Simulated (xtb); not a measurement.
# GFN2-xTB run of C5H8Ge (SMILES C[C]1=CC=[CH][GeH2]1)

What is the vertical singlet–triplet gap of C5H8Ge at GFN2-xTB? 

Program for the calculation: xtb 6.7.1.

6 further runs of the same task are left out: 6 set aside as unsound or not needed.

## (1) The molecule

C5H8Ge: 14 atoms, total charge 0, spin state singlet. SMILES: `C[C]1=CC=[CH][GeH2]1`. The shape comes from GFN2-xTB, which is rough for such elements, and wasn't checked as a minimum.

Bond lengths: C1–C2 1.494 Å, C2–C3 1.340 Å, C3–C4 1.457 Å, C4–C5 1.338 Å, C2–Ge6 1.968 Å, C5–Ge6 1.948 Å, C1–H7 1.091 Å, C1–H8 1.088 Å, C1–H9 1.090 Å, C3–H10 1.082 Å, C4–H11 1.082 Å, C5–H12 1.076 Å, Ge6–H13 1.503 Å, Ge6–H14 1.503 Å. Some angles: C1–C2–C3 124.3°, C1–C2–Ge6 128.2°, C3–C2–Ge6 107.5°, C2–C3–C4 118.1°, C3–C4–C5 118.3°, C4–C5–Ge6 108.1°, C2–Ge6–C5 88.1°, C2–C1–H7 110.5°, C2–C1–H8 111.0°, C2–C1–H9 110.6°.

## (2) Energy and gradient at GFN2-xTB

Contents of detailed.inp:

```
$chrg 0
$spin 0
$end
```

Contents of mol.coord:

```
$coord
      0.003495993331     -1.386133009674      3.779319968423  c
      0.112646574289     -0.417213733795      1.130301886922  c
      2.258052643577     -0.001077143891     -0.150516685826  c
      2.065527346000      0.944560706133     -2.728462167780  c
     -0.239144841071      1.351456535287     -3.685835217038  c
     -2.717936393266      0.478686524629     -1.109231440633  ge
      0.872902291487     -3.250858057671      3.902851365190  h
     -1.941032188909     -1.531774202099      4.431388864986  h
      1.029938532444     -0.133490253444      5.053562294258  h
      4.114727458283     -0.333933503483      0.639124272610  h
      3.788579626433      1.284541333214     -3.775616105219  h
     -0.533507479504      2.050881968534     -5.572651163431  h
     -4.345217353703      2.612017243980     -0.174837461050  h
     -4.469032209389     -1.667645510460     -1.739379514151  h
$end
```

The run is started by

```
xtb mol.coord --grad --input detailed.inp --json --gfn 2 -P 1 > xtb.out 2> xtb.err
```

The program printed:

```text
* xtb version 6.7.1
[...]
          :  # basis functions                  38          :
[...]
          :  # electrons                        32          :
[...]
          :  Hamiltonian                  GFN2-xTB          :
[...]
          :  net charge                          0          :
          :  unpaired electrons                  0          :
[...]
   *** convergence criteria satisfied after 13 iterations ***
[...]
         ::                     SUMMARY                     ::
         :::::::::::::::::::::::::::::::::::::::::::::::::::::
         :: total energy             -16.630228103080 Eh    ::
         :: gradient norm              0.000656058646 Eh/a0 ::
         :: HOMO-LUMO gap              3.078037604737 eV    ::
         ::.................................................::
         :: SCC energy               -16.894434302673 Eh    ::
         :: -> isotropic ES            0.000966030332 Eh    ::
         :: -> anisotropic ES          0.003323305701 Eh    ::
         :: -> anisotropic XC          0.010762141198 Eh    ::
         :: -> dispersion             -0.009774272728 Eh    ::
         :: repulsion energy           0.264206199593 Eh    ::
         :: add. restraining           0.000000000000 Eh    ::
         :: total charge              -0.000000000000 e     ::
         :::::::::::::::::::::::::::::::::::::::::::::::::::::
[...]
        16        2.0000           -0.3706890             -10.0870 (HOMO)
        17                         -0.2575732              -7.0089 (LUMO)
[...]
     #   Z          covCN         q      C6AA      α(0)
     1   6 c        3.756    -0.100    22.462     6.757
     2   6 c        2.862    -0.043    29.072     8.838
     3   6 c        3.040    -0.045    29.077     8.844
     4   6 c        3.046    -0.024    28.567     8.766
     5   6 c        2.814    -0.092    30.288     9.017
     6  32 ge       3.933     0.111   169.373    23.354
     7   1 h        0.924     0.043     2.408     2.427
     8   1 h        0.925     0.039     2.468     2.457
     9   1 h        0.924     0.043     2.413     2.429
    10   1 h        0.925     0.021     2.719     2.579
    11   1 h        0.925     0.024     2.675     2.558
    12   1 h        0.926     0.030     2.586     2.515
    13   1 h        0.937    -0.003     3.105     2.755
    14   1 h        0.937    -0.003     3.103     2.754
[...]
     #   Z sym  total        # sym  WBO       # sym  WBO       # sym  WBO
 ---------------------------------------------------------------------------
     1   6 c    3.998 --     2 c    1.039     8 h    0.985     9 h    0.970
                             7 h    0.969
     2   6 c    3.976 --     3 c    1.808     1 c    1.039     6 ge   0.870
                             5 c    0.147
     3   6 c    3.991 --     2 c    1.808     4 c    1.114    10 h    0.966
     4   6 c    3.990 --     5 c    1.838     3 c    1.114    11 h    0.967
     5   6 c    3.983 --     4 c    1.838    12 h    0.966     6 ge   0.907
                             2 c    0.147
     6  32 ge   3.581 --     5 c    0.907     2 c    0.870    13 h    0.842
                            14 h    0.842
     7   1 h    0.998 --     1 c    0.969
     8   1 h    0.998 --     1 c    0.985
     9   1 h    0.998 --     1 c    0.970
[...]
molecular dipole:
                 x           y           z       tot (Debye)
 q only:       -0.244      -0.060       0.178
   full:        0.140      -0.075       0.193       0.635
molecular quadrupole (traceless):
[...]
          | TOTAL ENERGY              -16.630228103080 Eh   |
          | GRADIENT NORM               0.000656058646 Eh/α |
          | HOMO-LUMO GAP               3.078037604737 eV   |
           -------------------------------------------------
[...]
```

Standard error:

```text
normal termination of xtb
```

It took 0.046 s on 1 thread of Intel Xeon Platinum 8259CL at 2.50GHz (Skylake/Cascade Lake), shared host.

## (3) The triplet, same level

Contents of in.coord:

```
$coord angs
     0.0018500    -0.7335100     1.9999300  C
     0.0596100    -0.2207800     0.5981300  C
     1.1949100    -0.0005700    -0.0796500  C
     1.0930300     0.4998400    -1.4438400  C
    -0.1265500     0.7151600    -1.9504600  C
    -1.4382700     0.2533100    -0.5869800  Ge
     0.4619200    -1.7202800     2.0653000  H
    -1.0271500    -0.8105800     2.3449900  H
     0.5450200    -0.0706400     2.6742300  H
     2.1774200    -0.1767100     0.3382100  H
     2.0048300     0.6797500    -1.9979700  H
    -0.2823200     1.0852800    -2.9489200  H
    -2.2993900     1.3822200    -0.0925200  H
    -2.3649100    -0.8824800    -0.9204400  H
$end
```

The run is started by

```
xtb in.coord --grad --chrg 0 -u 2 --gfn2 --parallel 1 > in.out 2> xtb.err
```

The program printed, shortened:

```text
* xtb version 6.7.1
[...]
          :  # basis functions                  38          :
[...]
          :  # electrons                        32          :
[...]
          :  Hamiltonian                  GFN2-xTB          :
[...]
          :  net charge                          0          :
          :  unpaired electrons                  2          :
[...]
   *** convergence criteria satisfied after 16 iterations ***
[...]
         ::                     SUMMARY                     ::
         :::::::::::::::::::::::::::::::::::::::::::::::::::::
         :: total energy             -16.515398191343 Eh    ::
         :: gradient norm              0.218393762653 Eh/a0 ::
         :: HOMO-LUMO gap              2.864974849026 eV    ::
         ::.................................................::
         :: SCC energy               -16.779604390943 Eh    ::
         :: -> isotropic ES            0.000547887681 Eh    ::
         :: -> anisotropic ES          0.002953406821 Eh    ::
         :: -> anisotropic XC          0.010156717418 Eh    ::
         :: -> dispersion             -0.009786953500 Eh    ::
         :: repulsion energy           0.264206199600 Eh    ::
         :: add. restraining           0.000000000000 Eh    ::
         :: total charge               0.000000000001 e     ::
         :::::::::::::::::::::::::::::::::::::::::::::::::::::
[...]
        17        1.0000           -0.2586632              -7.0386 (HOMO)
        18                         -0.1533773              -4.1736 (LUMO)
[...]
molecular dipole:
                 x           y           z       tot (Debye)
 q only:       -0.096      -0.126       0.345
   full:        0.342      -0.149       0.372       1.339
molecular quadrupole (traceless):
[...]
          | TOTAL ENERGY              -16.515398191343 Eh   |
          | GRADIENT NORM               0.218393762653 Eh/α |
          | HOMO-LUMO GAP               2.864974849026 eV   |
           -------------------------------------------------
[...]
```

Standard error:

```text
normal termination of xtb
```

Wall time 0.055 s (1 thread of Intel Xeon Platinum 8259CL at 2.50GHz (Skylake/Cascade Lake), shared host).

## (4) Outcome

Level: GFN2-xTB.

```
                                        quantity          value
                           singlet: total energy   -16.63023 Eh
                          singlet: dipole moment         0.64 D
                            singlet: HOMO energy      -10.09 eV
                            singlet: LUMO energy       -7.01 eV
                          singlet: HOMO–LUMO gap        3.08 eV
                      singlet: dispersion energy  -25.66 kJ/mol
               singlet: largest force on an atom     0.014 eV/Å
         singlet: mean polarisability (D4 model)     86.0 bohr³
                           triplet: total energy   -16.51540 Eh
                          triplet: dipole moment         1.34 D
            triplet: HOMO energy (partly filled)       -7.04 eV
                            triplet: LUMO energy       -4.17 eV
                      triplet: dispersion energy  -25.70 kJ/mol
               triplet: largest force on an atom     6.501 eV/Å
         triplet: mean polarisability (D4 model)     86.1 bohr³
vertical energy of the triplet above the singlet       3.125 eV
```

The method runs without spin polarisation, so open shells lack the exchange term that lowers high spin: such gaps come out too high and can have the wrong sign. At this shape the triplet lies 3.12 eV (72 kcal/mol) above the singlet. Mulliken charges (triplet) run from -0.10 on C1 to +0.10 on Ge6.
